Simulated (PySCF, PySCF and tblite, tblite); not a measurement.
# C8H8: conformers and averaged spectra, part 2 of 2

PySCF and tblite. Atoms count from 0. The steps go on from the part before.

### 7 Averages: properties at KT3/pcSseg-1 in dimethylsulfoxide

What the job is given:

```
{"job": {"study": "conf", "smiles": "C#CC/C=C(\\C)C#C", "search": {"seed": 7297, "n_embed": 60, "ff_keep": 14, "window": 2.5, "nmax": 2, "temps": [250, 298.15, 320, 450, 500], "t_ref": 298.15, "order": 0.001, "w0": 0}, "level": {"nmr": {"xc": "KT3", "basis": "pcSseg-1", "solvent": "dimethylsulfoxide"}, "sp": {"xc": "B3LYP", "basis": "def2-SVP", "solvent": "dimethylsulfoxide"}, "j": {"xc": "B3LYP", "basis": {"default": "6-31G*", "H": "pcJ-1"}, "nuclei": ["H", "F", "P", "Si", "B"]}, "uv": {"xc": "CAM-B3LYP", "basis": "def2-SVPD", "nstates": 6, "ntriplets": 0, "solvent": "dimethylsulfoxide"}}, "kind": "conf"}, "charge": 0, "multiplicity": 1}
C      2.877611     0.981963    -0.633919
C      2.199097     0.012246    -0.458276
C      1.344997    -1.139043    -0.221051
C      0.211785    -0.767782     0.694068
C     -0.849937    -0.058948     0.300830
C     -1.038995     0.436249    -1.105889
C     -1.878125     0.254602     1.221722
C     -2.768550     0.532581     1.978130
H      3.486384     1.820879    -0.794121
H      1.944349    -1.936970     0.224635
H      0.959680    -1.490100    -1.184328
H      0.295520    -1.077872     1.725901
H     -0.152455     0.975399    -1.436625
H     -1.199814    -0.402578    -1.784246
H     -1.900260     1.096720    -1.166298
H     -3.538885     0.771598     2.648943
```

Standard output:

```text
conformer  sym    E(xTB)   E(DFT)   G(298.15 K)  weight  dipole/D
    1     C1      0.000    0.000    0.000   1.0000    1.049

mean shielding (ppm) by class
class atoms           250 K   298.15 K      320 K      450 K      500 K
  0 C  0            121.748    121.748    121.748    121.748    121.748
  1 C  1            108.903    108.903    108.903    108.903    108.903
  2 C  2            163.322    163.322    163.322    163.322    163.322
  3 C  3             51.586     51.586     51.586     51.586     51.586
  4 C  4             66.383     66.383     66.383     66.383     66.383
  5 C  5            165.006    165.006    165.006    165.006    165.006
  6 C  6            100.593    100.593    100.593    100.593    100.593
  7 C  7            110.081    110.081    110.081    110.081    110.081
  8 H  8               30.0       30.0       30.0       30.0       30.0
  9 H  9,10          28.371     28.371     28.371     28.371     28.371
 10 H  11            25.199     25.199     25.199     25.199     25.199
 11 H  12,13,14      29.529     29.529     29.529     29.529     29.529
 12 H  15            28.611     28.611     28.611     28.611     28.611
```

It took 1.9 min on 1 thread of Arm Neoverse V1, shared host. This counts the runs that the step sums up.

The search (ETKDG and KDG, MMFF94s, GFN2-xTB) embedded 60 structures, kept 1 distinct ones after the force field and 1 after xTB; 1 was carried on (window 2.5 kcal/mol at the search's own energies). Energies: B3LYP/def2-SVP in dimethylsulfoxide with D3(BJ).

Conformer by conformer (298 K):

```csv
no.,group,mirror pair,ΔE xTB,ΔE DFT,ΔG,weight (%),μ (D),C1–C2–C3–C4 (°),"A, B, C (GHz)"
1,C1,yes,0.00,0.00,0.00,100.0,1.05,76,"4.52, 1.08, 1.04"
```

Energies in kcal/mol. ΔG holds xTB vibrations and rotation, symmetry numbers and mirror pairs.

Shifts against references run at the same level (1H TMS 31.74, 13C TMS 185.5 ppm of shielding), by class of atoms, at 298 K:

```csv
atoms,environment,average
C3,alkene CH,134.0
C4,fully substituted alkene carbon,119.2
C6,alkyne carbon,85.0
C1,alkyne carbon,76.6
C7,terminal alkyne carbon,75.5
C0,terminal alkyne carbon,63.8
C2,allylic sp3 CH2,22.2
C5,allylic methyl carbon,20.5
H11,hydrogen on an alkene CH,6.54
"H9, H10",hydrogen on an allylic sp3 CH2,3.37
H15,hydrogen on a terminal alkyne carbon,3.13
"H12, H13, H14",hydrogen on an allylic methyl carbon,2.21
H8,hydrogen on a terminal alkyne carbon,1.74
```

Couplings (Hz, B3LYP/6-31G*+pcJ-1; one pair named for each class), from conformers that hold 100 % of the weight:

| pair | bonds | average |
| --- | --- | --- |
| H9–H10 | 2 | -16.9 |
| H12–H13 | 2 | -16.1 |
| H9–H11 | 3 | 8.5 |
| H8–H9 | 4 | -4.5 |
| H11–H12 | 4 | -2.6 |

Effective distances for nuclear Overhauser effects, ⟨r⁻⁶⟩^(−1/6) over all pairs of two classes (Å): H9···H11 2.58; H9···H12 3.04; H11···H12 3.94.

Lowest and brightest singlet by conformer (CAM-B3LYP/def2-SVPD in dimethylsulfoxide): no. 1 5.45 and 5.45 eV.

### 8 Shieldings, conformer 1: wB97X/pcSseg-1 in tetrahydrofuran

What the job is given:

```
{"job": {"xc": "wB97X", "basis": "pcSseg-1", "solvent": "tetrahydrofuran", "kind": "nmr", "pop": false}, "charge": 0, "multiplicity": 1}
C      2.877611     0.981963    -0.633919
C      2.199097     0.012246    -0.458276
C      1.344997    -1.139043    -0.221051
C      0.211785    -0.767782     0.694068
C     -0.849937    -0.058948     0.300830
C     -1.038995     0.436249    -1.105889
C     -1.878125     0.254602     1.221722
C     -2.768550     0.532581     1.978130
H      3.486384     1.820879    -0.794121
H      1.944349    -1.936970     0.224635
H      0.959680    -1.490100    -1.184328
H      0.295520    -1.077872     1.725901
H     -0.152455     0.975399    -1.436625
H     -1.199814    -0.402578    -1.784246
H     -1.900260     1.096720    -1.166298
H     -3.538885     0.771598     2.648943
```

Standard output:

```text
coarse grid: 13648 points
cycle   1  E = -309.2886372947  dE =  1.495e+00  |g| = 3.608e-01  |ddm| = 3.932e+00
cycle   2  E = -309.3200811079  dE = -3.144e-02  |g| = 1.936e-01  |ddm| = 6.999e-01
cycle   3  E = -309.3281356303  dE = -8.055e-03  |g| = 6.988e-02  |ddm| = 2.034e-01
cycle   4  E = -309.3292799900  dE = -1.144e-03  |g| = 2.904e-02  |ddm| = 9.329e-02
cycle   5  E = -309.3294898744  dE = -2.099e-04  |g| = 4.153e-03  |ddm| = 2.877e-02
cycle   6  E = -309.3294958301  dE = -5.956e-06  |g| = 1.129e-03  |ddm| = 7.966e-03
final grid: 132640 points
cycle   7  E = -309.3869158763  dE = -1.286e-04  |g| = 3.227e-03  |ddm| = 7.991e-02
cycle   8  E = -309.3869182230  dE = -2.347e-06  |g| = 1.026e-03  |ddm| = 7.825e-03
cycle   9  E = -309.3869184598  dE = -2.368e-07  |g| = 5.309e-04  |ddm| = 1.484e-03
cycle  10  E = -309.3869185284  dE = -6.863e-08  |g| = 1.278e-04  |ddm| = 5.352e-04
cycle  11  E = -309.3869185326  dE = -4.199e-09  |g| = 3.396e-05  |ddm| = 1.489e-04
cycle  12  E = -309.3869185330  dE = -4.488e-10  |g| = 1.714e-05  |ddm| = 8.288e-05
converged SCF energy = -309.3869185330

GIAO shielding tensors (ppm)
atom      isotropic    diamagn.    paramagn.     s11        s22        s33       span
  0 C      113.462     257.552    -144.090     37.569     44.623    258.195    220.626
  1 C      101.819     266.807    -164.988     -2.010     10.952    296.516    298.526
  2 C      171.736     247.328     -75.592    157.164    176.462    181.583     24.419
  3 C       43.407     253.582    -210.176    -83.058     59.392    153.886    236.944
  4 C       59.941     260.531    -200.590    -58.581     77.806    160.598    219.179
  5 C      170.317     245.582     -75.265    160.312    162.119    188.520     28.208
  6 C       99.359     254.281    -154.922    -13.597      4.251    307.422    321.018
  7 C      103.417     259.882    -156.466     46.540     50.069    213.641    167.101
  8 H       30.072      33.396      -3.324     24.551     24.837     40.828     16.276
  9 H       28.803      26.198       2.605     23.826     27.052     35.532     11.706
 10 H       28.780      28.544       0.236     25.380     27.294     33.665      8.286
 11 H       25.107      31.932      -6.825     22.260     24.127     28.934      6.675
 12 H       29.314      30.560      -1.246     24.138     29.415     34.390     10.252
 13 H       29.656      28.518       1.138     25.871     27.650     35.448      9.578
 14 H       29.883      28.812       1.072     25.215     29.313     35.122      9.907
 15 H       28.872      33.295      -4.424     24.543     24.699     37.373     12.831
```

It took 27 s on 1 thread of Arm Neoverse V1, shared host; peak memory 0.98 GiB.

This run: HOMO -9.08 eV, LUMO 1.27 eV; dipole 0.92 D.

### 9 Single-point energy, conformer 1: PBE0/def2-SVPD in tetrahydrofuran

The job, as its differences from that of step 8:

```diff
@@ -1,2 +1,2 @@
-{"job": {"xc": "wB97X", "basis": "pcSseg-1", "solvent": "tetrahydrofuran", "kind": "nmr", "pop": false}, "charge": 0, "multiplicity": 1}
+{"job": {"xc": "PBE0", "basis": "def2-SVPD", "solvent": "tetrahydrofuran", "kind": "sp"}, "charge": 0, "multiplicity": 1}
 C      2.877611     0.981963    -0.633919
```

Standard output:

```text
coarse grid: 13648 points
cycle   1  E = -308.8112652725  dE =  1.061e+00  |g| = 4.266e-01  |ddm| = 1.518e+01
cycle   2  E = -308.8271963245  dE = -1.593e-02  |g| = 3.506e-01  |ddm| = 3.236e+00
cycle   3  E = -308.8599160262  dE = -3.272e-02  |g| = 7.023e-02  |ddm| = 1.232e+00
cycle   4  E = -308.8606569952  dE = -7.410e-04  |g| = 4.692e-02  |ddm| = 1.690e-01
cycle   5  E = -308.8612177088  dE = -5.607e-04  |g| = 6.594e-03  |ddm| = 1.007e-01
cycle   6  E = -308.8612274116  dE = -9.703e-06  |g| = 1.829e-03  |ddm| = 2.178e-02
final grid: 132640 points
cycle   7  E = -308.9116573696  dE = -4.210e-05  |g| = 6.357e-03  |ddm| = 2.506e-01
cycle   8  E = -308.9116539766  dE =  3.393e-06  |g| = 7.409e-03  |ddm| = 4.404e-02
cycle   9  E = -308.9116676204  dE = -1.364e-05  |g| = 2.029e-03  |ddm| = 1.725e-02
cycle  10  E = -308.9116686347  dE = -1.014e-06  |g| = 2.738e-04  |ddm| = 3.976e-03
cycle  11  E = -308.9116686508  dE = -1.605e-08  |g| = 1.143e-04  |ddm| = 9.382e-04
cycle  12  E = -308.9116686538  dE = -3.061e-09  |g| = 4.122e-05  |ddm| = 3.716e-04
cycle  13  E = -308.9116686542  dE = -4.177e-10  |g| = 8.735e-06  |ddm| = 1.310e-04
converged SCF energy = -308.9116686542
```

It took 15 s on 1 thread of Arm Neoverse V1, shared host; peak memory 0.82 GiB.

Key values: HOMO -6.85 eV, LUMO -0.88 eV; dipole 0.99 D.

### 10 Averages: properties at wB97X/pcSseg-1 in tetrahydrofuran

What the job is given:

```
{"job": {"study": "conf", "smiles": "C#CC/C=C(\\C)C#C", "search": {"seed": 7297, "n_embed": 60, "ff_keep": 14, "window": 2.5, "nmax": 2, "temps": [250, 298.15, 320, 450, 500], "t_ref": 298.15, "order": 0.001, "w0": 0}, "level": {"nmr": {"xc": "wB97X", "basis": "pcSseg-1", "solvent": "tetrahydrofuran"}, "sp": {"xc": "PBE0", "basis": "def2-SVPD", "solvent": "tetrahydrofuran"}, "change": "wB97X/pcSseg-1; solvent tetrahydrofuran; energies PBE0/def2-SVPD", "top": 4}, "kind": "conf"}, "charge": 0, "multiplicity": 1}
C      2.877611     0.981963    -0.633919
C      2.199097     0.012246    -0.458276
C      1.344997    -1.139043    -0.221051
C      0.211785    -0.767782     0.694068
C     -0.849937    -0.058948     0.300830
C     -1.038995     0.436249    -1.105889
C     -1.878125     0.254602     1.221722
C     -2.768550     0.532581     1.978130
H      3.486384     1.820879    -0.794121
H      1.944349    -1.936970     0.224635
H      0.959680    -1.490100    -1.184328
H      0.295520    -1.077872     1.725901
H     -0.152455     0.975399    -1.436625
H     -1.199814    -0.402578    -1.784246
H     -1.900260     1.096720    -1.166298
H     -3.538885     0.771598     2.648943
```

Standard output:

```text
conformer  sym    E(xTB)   E(DFT)   G(298.15 K)  weight  dipole/D
    1     C1      0.000    0.000    0.000   1.0000    0.993

mean shielding (ppm) by class
class atoms           250 K   298.15 K      320 K      450 K      500 K
  0 C  0            113.462    113.462    113.462    113.462    113.462
  1 C  1            101.819    101.819    101.819    101.819    101.819
  2 C  2            171.736    171.736    171.736    171.736    171.736
  3 C  3             43.407     43.407     43.407     43.407     43.407
  4 C  4             59.941     59.941     59.941     59.941     59.941
  5 C  5            170.317    170.317    170.317    170.317    170.317
  6 C  6             99.359     99.359     99.359     99.359     99.359
  7 C  7            103.417    103.417    103.417    103.417    103.417
  8 H  8             30.072     30.072     30.072     30.072     30.072
  9 H  9,10          28.792     28.792     28.792     28.792     28.792
 10 H  11            25.107     25.107     25.107     25.107     25.107
 11 H  12,13,14      29.618     29.618     29.618     29.618     29.618
 12 H  15            28.872     28.872     28.872     28.872     28.872
```

Run time: 42 s. Hardware: 1 thread of Arm Neoverse V1, shared host. This counts the runs that the step sums up.

Against the first level, at 298 K (shifts, ppm; largest changes first):

```
  atoms  KT3/pcSseg-1 in dimethylsulfoxide  wB97X/pcSseg-1 in tetrahydrofuran  change
     C0                               63.8                               76.9   +13.1
     C3                              134.0                              146.9   +13.0
     C1                               76.6                               88.5   +11.9
     C7                               75.5                               86.9   +11.5
     C4                              119.2                              130.4   +11.2
     C6                               85.0                               91.0    +6.0
     C2                               22.2                               18.6    -3.6
     C5                               20.5                               20.0    -0.5
H9, H10                               3.37                               3.00   -0.37
    H15                               3.13                               2.92   -0.21
```

Weights: from B3LYP/def2-SVP in dimethylsulfoxide energies 1: 100 %; from PBE0/def2-SVPD in tetrahydrofuran energies 1: 100 % (with a dispersion term where the level has one and the same thermal terms, so they don't follow from the SCF energies alone). Times: 1.9 min and 42 s.

### 11 Summary of results

What follows sums up all 2 parts.

| quantity | value |
| --- | --- |
| conformers | 1; the first in weight is no. 1 (C1), 100 % at 298 K |
| root-mean-square dipole | 1.05 D |
| averaged 13C shifts (KT3/pcSseg-1 in dimethylsulfoxide) | 134.0, 119.2, 85.0, 76.6, 75.5, 63.8, 22.2, 20.5 ppm |
| averaged 1H shifts (KT3/pcSseg-1 in dimethylsulfoxide) | 6.54, 3.37, 3.13, 2.21, 1.74 ppm |

In words: The search found one conformer in the window, so the averages are its own values. Between KT3/pcSseg-1 in dimethylsulfoxide and wB97X/pcSseg-1 in tetrahydrofuran, C0 changes most, by 13.1 ppm.
